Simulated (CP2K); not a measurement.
# A workflow on AlBSiH3F (SMILES F[B]1[AlH][SiH2]1)

We compute a geometry optimisation (GFN1-xTB), then the harmonic vibrations of AlBSiH3F. 

Program for the calculation: CP2K 2026.2.

5 further runs of the same task are left out: 1 that didn't finish, 4 set aside as unsound or not needed.

## 1. Starting point

The species is AlBSiH3F (7 atoms), meant as a singlet with charge 0. As SMILES, `F[B]1[AlH][SiH2]1`. Geometry: a GFN2-xTB relaxation, a rough one for these elements and not checked as a minimum. The run starts from this shape.

Bond lengths: F1–B2 1.348 Å, B2–Al3 2.046 Å, B2–Si4 1.962 Å, Al3–H5 1.641 Å, Si4–H6 1.493 Å, Si4–H7 1.519 Å. Angles: F1–B2–Al3 119.7°, F1–B2–Si4 121.9°, Al3–B2–Si4 78.8°, B2–Al3–H5 157.6°, B2–Si4–H6 141.9°, B2–Si4–H7 106.5°, H6–Si4–H7 101.0°.

## 2. A structure relaxation at GFN1-xTB (run 1)

Input file run.inp:

```
&GLOBAL
  PROJECT run
  RUN_TYPE GEO_OPT
  PRINT_LEVEL LOW
&END GLOBAL

&FORCE_EVAL
  METHOD QUICKSTEP
  &DFT
    CHARGE 0
    MULTIPLICITY 1
    &QS
      METHOD XTB
      EPS_DEFAULT 1.0E-10
      &XTB
        GFN_TYPE 1
        CHECK_ATOMIC_CHARGES F
      &END XTB
    &END QS
    &POISSON
      PERIODIC NONE
      POISSON_SOLVER ANALYTIC
    &END POISSON
    &SCF
      SCF_GUESS ATOMIC
      EPS_SCF 1.0E-07
      MAX_SCF 100
      ADDED_MOS 2
      &DIAGONALIZATION
        ALGORITHM STANDARD
      &END DIAGONALIZATION
      &MIXING
        METHOD BROYDEN_MIXING
        ALPHA 0.4
        NBUFFER 8
      &END MIXING
      &SMEAR ON
        METHOD FERMI_DIRAC
        ELECTRONIC_TEMPERATURE [K] 300
      &END SMEAR
    &END SCF
    &PRINT
      &MOMENTS
        PERIODIC F
        REFERENCE COM
        MAX_MOMENT 1
      &END MOMENTS
      &MULLIKEN OFF
      &END MULLIKEN
      &HIRSHFELD OFF
      &END HIRSHFELD
    &END PRINT
  &END DFT
  # atoms, cell and kinds
  &SUBSYS
    &CELL
      ABC [angstrom] 13.2 11.4 10.7
      PERIODIC NONE
    &END CELL
    &COORD
      SCALED T
      F    0.41503750   0.35148991   0.62582430
      B    0.44437386   0.41474868   0.52576636
      Al   0.57723750   0.50698991   0.53207196
      Si   0.39582765   0.57521360   0.49714579
      H    0.69786250   0.53148026   0.55856636
      H    0.30213750   0.64851009   0.50156355
      H    0.44183977   0.61512061   0.37417570
    &END COORD
  &END SUBSYS
&END FORCE_EVAL

&MOTION
  &GEO_OPT
    OPTIMIZER LBFGS
    MAX_ITER 100
    MAX_FORCE 1.0E-04
    RMS_FORCE 6.7E-05
  &END GEO_OPT
  # extra output
  &PRINT
    &TRAJECTORY
      &EACH
        GEO_OPT 1
      &END EACH
    &END TRAJECTORY
    &FORCES ON
      &EACH
        GEO_OPT 1
      &END EACH
    &END FORCES
    &RESTART OFF
    &END RESTART
    &RESTART_HISTORY OFF
    &END RESTART_HISTORY
  &END PRINT
&END MOTION
```

The run is started by

```console
$ OMP_NUM_THREADS=1 cp2k.psmp -i run.inp -o run.out
```

The program printed:

```text
CP2K| version string:                                       CP2K version 2026.2
[...]
 GLOBAL| Method name                                                        CP2K
[...]
 GLOBAL| Run type                                                        GEO_OPT
[...]
                             - Atoms:                                          7
[...]
                             - Spherical basis functions:                     32
[...]
 Number of electrons:                                                         20
[...]
     1 NoMix/Diag. 0.40E+00    0.0     0.31615292       -11.2104504171 -1.12E+01
[...]
  *** SCF run converged in    52 steps ***
[...]
 ENERGY| Total FORCE_EVAL ( QS ) energy [hartree]            -11.251350763793731
[...]
 OPT| Step number                                                              1
[...]
 OPT| Total energy [hartree]                                      -11.2551166710
[...]
 OPT| Step number                                                             45
[...]
 OPT| Total energy [hartree]                                      -11.2663748819
[...]
 OPT| Step number                                                             46
[...]
 OPT| Total energy [hartree]                                      -11.2663750339
[...]
 ***                    GEOMETRY OPTIMIZATION COMPLETED                      ***
[...]
    27 Broy./Diag. 0.40E+00    0.0     0.00000009       -11.2663750702 -1.14E-08
  *** SCF run converged in    27 steps ***
[...]
  Fermi energy:                                                -0.33515504448338
[...]
 TB_DIPOLE| Moment [Debye]         -0.47981331      -0.04588389      -0.06127247
 TB_DIPOLE| Derivative [a.u.]       0.00000000       0.00000000       0.00000000
 ENERGY| Total FORCE_EVAL ( QS ) energy [hartree]            -11.266375070193050
[...]
```

It took 5.4 s on 1 thread of Arm Neoverse N1, shared host; peak memory 0.15 GiB.

The path in brief:

| step | energy from the first frame kept (eV) | largest force (eV/Å) |
| --- | --- | --- |
| 1 | 0.0000 | 1.1771 |
| 3 | -0.1336 | 0.3885 |
| 5 | -0.1685 | 0.2318 |
| 7 | -0.1821 | 0.2237 |
| 9 | -0.1898 | 0.1497 |
| 11 | -0.1974 | 0.2158 |
| 13 | -0.2036 | 0.0753 |
| 15 | -0.2090 | 0.1229 |
| 17 | -0.2148 | 0.1557 |
| 19 | -0.2217 | 0.1486 |
| 21 | -0.2300 | 0.3267 |
| 23 | -0.2482 | 0.1861 |
| 25 | -0.2837 | 0.2786 |
| 27 | -0.2929 | 0.1539 |
| 29 | -0.2988 | 0.0950 |
| 31 | -0.3027 | 0.0661 |
| 33 | -0.3049 | 0.0854 |
| 35 | -0.3057 | 0.0303 |
| 37 | -0.3060 | 0.0295 |
| 39 | -0.3061 | 0.0139 |
| 41 | -0.3062 | 0.0227 |
| 43 | -0.3063 | 0.0086 |
| 45 | -0.3064 | 0.0070 |
| 47 | -0.3064 | 0.0038 |

After the run. Bond lengths: F1–B2 1.355 Å, B2–Al3 2.206 Å, B2–Si4 1.972 Å, Al3–H5 1.725 Å, Si4–H6 1.489 Å, Si4–H7 1.526 Å. Angles: F1–B2–Al3 112.0°, F1–B2–Si4 135.4°, Al3–B2–Si4 75.7°, B2–Al3–H5 151.1°, B2–Si4–H6 114.9°, B2–Si4–H7 93.9°, H6–Si4–H7 95.1°.

## 3. The harmonic vibrations at GFN1-xTB (run 2)

Input file calc.inp:

```
&GLOBAL
 PROJECT_NAME calc
 RUN_TYPE VIBRATIONAL_ANALYSIS
 PRINT_LEVEL LOW
&END GLOBAL
&FORCE_EVAL
 METHOD Quickstep
 &DFT
  &QS
   METHOD XTB
   EPS_DEFAULT 1.0E-10
   &XTB
    GFN_TYPE 1
    CHECK_ATOMIC_CHARGES F
   &END XTB
  &END QS
  &POISSON
   PERIODIC NONE
   POISSON_SOLVER ANALYTIC
  &END POISSON
  &SCF
   SCF_GUESS ATOMIC
   EPS_SCF 1.0E-08
   MAX_SCF 100
   ADDED_MOS 2
   &DIAGONALIZATION
    ALGORITHM STANDARD
   &END DIAGONALIZATION
   &MIXING
    METHOD BROYDEN_MIXING
    ALPHA 0.4
    NBUFFER 8
   &END MIXING
   &SMEAR ON
    METHOD FERMI_DIRAC
    ELECTRONIC_TEMPERATURE [K] 300
   &END SMEAR
  &END SCF
  &PRINT
   &MOMENTS
    PERIODIC F
    REFERENCE COM
    MAX_MOMENT 1
   &END MOMENTS
   &MULLIKEN OFF
   &END MULLIKEN
   &HIRSHFELD OFF
   &END HIRSHFELD
  &END PRINT
 &END DFT
 &SUBSYS
  &CELL
   ABC 12.7 11.5 10.1
   PERIODIC NONE
  &END CELL
  &COORD
   SCALED T
   F    0.40209307   0.34804626   0.60354084
   B    0.42313039   0.43453409   0.51641252
   Al   0.58701417   0.49648809   0.53279005
   Si   0.41068016   0.60544035   0.51777193
   H    0.68609016   0.59217270   0.49050233
   H    0.31390984   0.65195374   0.45352391
   H    0.48081110   0.62148348   0.39645916
  &END COORD
 &END SUBSYS
&END FORCE_EVAL
&VIBRATIONAL_ANALYSIS
 DX 0.01
 INTENSITIES T
 NPROC_REP 1
 &PRINT
  &PROGRAM_RUN_INFO ON
  &END PROGRAM_RUN_INFO
 &END PRINT
&END VIBRATIONAL_ANALYSIS
```

The run is started by

```console
$ OMP_NUM_THREADS=1 cp2k.psmp -i calc.inp > calc.out 2>&1
```

The program printed:

```text
CP2K| version string:                                       CP2K version 2026.2
[...]
 GLOBAL| Method name                                                        CP2K
[...]
 GLOBAL| Run type                                           VIBRATIONAL_ANALYSIS
[...]
                             - Atoms:                                          7
[...]
                             - Spherical basis functions:                     32
[...]
  Dipole moment [Debye]
    X=    0.01103205 Y=    0.00096484 Z=   -0.01214933     Total=     0.01643908
 VIB|
[...]
 VIB|Frequency (cm^-1)  1.7580585121E+02    1.9221714713E+02    2.1867340920E+02
 VIB|IR int (KM/Mole)   1.8452727751E+01    4.5620768717E+00    2.8695650196E+01
[...]
 VIB|Frequency (cm^-1)  6.0455391449E+02    9.6945825864E+02    1.1111199727E+03
 VIB|IR int (KM/Mole)   2.2248065034E+01    8.9714555401E+01    4.5318022878E+02
[...]
 VIB|Frequency (cm^-1)  1.3368523019E+03    1.7938572653E+03    1.9910066328E+03
 VIB|IR int (KM/Mole)   4.2555144476E+02    1.3269925527E+02    7.3122048875E+01
[...]
```

Run time: 4.8 s. Hardware: 1 thread of Arm Neoverse N1, shared host; peak memory 0.17 GiB.

## 4. Results

| quantity | value |
| --- | --- |
| run 1, GFN1-xTB: total energy at the end | -11.26638 Eh |
| run 1, GFN1-xTB: dipole moment (from atomic charges alone) | 0.49 D |
| run 1, GFN1-xTB: dispersion energy | -5.08 kJ/mol |
| run 2, GFN1-xTB: lowest harmonic wavenumber | 176 cm⁻¹ |
| run 2, GFN1-xTB: highest harmonic wavenumber | 1991 cm⁻¹ |
| run 2, GFN1-xTB: zero-point energy | 64.7 kJ/mol |

In words: The dipole (run 1, GFN1-xTB) comes from point charges on the atoms alone, without atomic dipoles, so it is partial. The optimisation (run 1, GFN1-xTB) took 46 steps and changed the energy by -0.409 eV. All 15 modes (run 2, GFN1-xTB) are real, so the shape is a minimum at this level.
